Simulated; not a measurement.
# AgB: from a guess to a relaxed structure

The task: take a trial cell of AgB to zero force and stress.

Program: an electronic-structure code. Level of theory: DFT PBE, scalar-relativistic, plane waves, PAW. These are calculated values, not measurements.

## Step 1: The system as given

The structure is hexagonal, space group P6/mmm (No. 191). The conventional cell has a = 2.950 Å, b = 2.950 Å, c = 3.764 Å, α = 90.00°, β = 90.00°, γ = 120.00°. Ag (site symmetry 6/mmm) is surrounded by 2 B at 1.88 Å. B (site symmetry 6/mmm) has 2 Ag at 1.88 Å as nearest neighbours.

Coordinates:

```cif
data_structure
_symmetry_space_group_name_H-M 'P 1'
_symmetry_Int_Tables_number 1
_cell_length_a 2.9505
_cell_length_b 2.9505
_cell_length_c 3.7637
_cell_angle_alpha 90.000
_cell_angle_beta 90.000
_cell_angle_gamma 120.000
_cell_volume 28.37
loop_
_atom_site_label
_atom_site_type_symbol
_atom_site_fract_x
_atom_site_fract_y
_atom_site_fract_z
_atom_site_occupancy
Ag1 Ag 0.00000 0.00000 0.00000 1
B1 B 0.00000 0.00000 0.50000 1
```

Recipe of the guess: random cell by space group and Wyckoff sites (P6/mmm, No. 191). Its size is a rough estimate.

## Step 2: A first look at the guess

Contents of input.yaml:

```yaml
crystal:
  lattice:
    - [2.95049127, 0.0, 0.0]
    - [-1.47524564, 2.55520039, 0.0]
    - [0.0, 0.0, 3.76368115]
  atoms:
    - { symbol: Ag, position: [0.0, 0.0, 0.0] }
    - { symbol: B, position: [0.0, 0.0, 0.5] }
basis:
  ecutwfc: 420
kpoints:
  mp_grid: { grid: [6, 6, 4] }
hamiltonian:
  xc: pbe
scf:
  occupations: { method: gaussian, width: 0.1 }
  lower_state_search: "off"
output:
  forces: true
  stress: true
  eigenvalues: true
```

Command:

```sh
$ dft run input.yaml --threads 1 --pin off --max-ram 2048MiB --backend cpu --events-out ev --progress --plain --runs-dir out
```

Output, cut to the lines that bear on the results:

```text
Warning: RAYON_NUM_THREADS=1 ignored (pool sized by the plan → 1); use --threads N
[...]
Pseudopotentials: kind: paw
Pseudopotential: Ag, paw, valence charge 19, recommended cutoff 420 eV (normal), Ag.paw
Pseudopotential: B, paw, valence charge 3, recommended cutoff 420 eV (normal), B.paw
Functional definition: PBE
[...]
Crystal: 2 atoms, lattice volume = 28.375 Å³
Basis set: ecut = 420 eV, 541 PW (Γ), exchange–correlation on 40×40×54 points (8 copies of the dense FFT grid, shifted against one another)
Bands: 15, of which v1, the nominal top of the filled ones, is band 11 counted from 1 (10 counted from 0)
Symmetry: 24 space group operations
Space group: P6/mmm (ITA 191), of the structure as read, at distance tolerance 3.1e-5 Å
[...]
SCF converged after 6 iterations
Free energy (F): -7742.507963 eV
[...]
E sigma→0 (E₀):  -7742.505661 eV
Entropy (-TS):   -0.004604 eV (-2.302 meV/atom)
Fermi energy:    12.927981 eV
[...]
--- Forces (eV/Å), atoms counted from 1 ---
  atom   1  Ag     0.00000000    -0.00000000     0.00000000
  atom   2  B      0.00000000    -0.00000000     0.00000000
[...]
--- Stress (GPa, compression-positive) ---
       -1.942469      -0.000000      -0.000000
       -0.000000      -1.942469       0.000000
       -0.000000       0.000000      85.287475
  P = ⅓ Tr σ = 27.1342 GPa (271.342 kbar)
--- Band table (eV; the first three rows and the last of 21) ---
  k-point 0: bands = ["-80.8305", "-44.7348", "-44.0173", "-44.0173", "1.8053", "5.5095", "7.1368", "7.1368", "7.3846", "7.3846", "11.2742", "16.9863", "16.9863", "17.3027", "25.6518"]
[...]
```

It took 1.4 s on 1 thread of Arm Neoverse V1, shared host; peak memory 0.26 GiB.

The probe gives pressure 27.1 GPa, largest force 0.00 eV/Å, gap on this mesh none (metal). A cheap, loose relaxation comes first.

(Continued in part 2 of 3.)
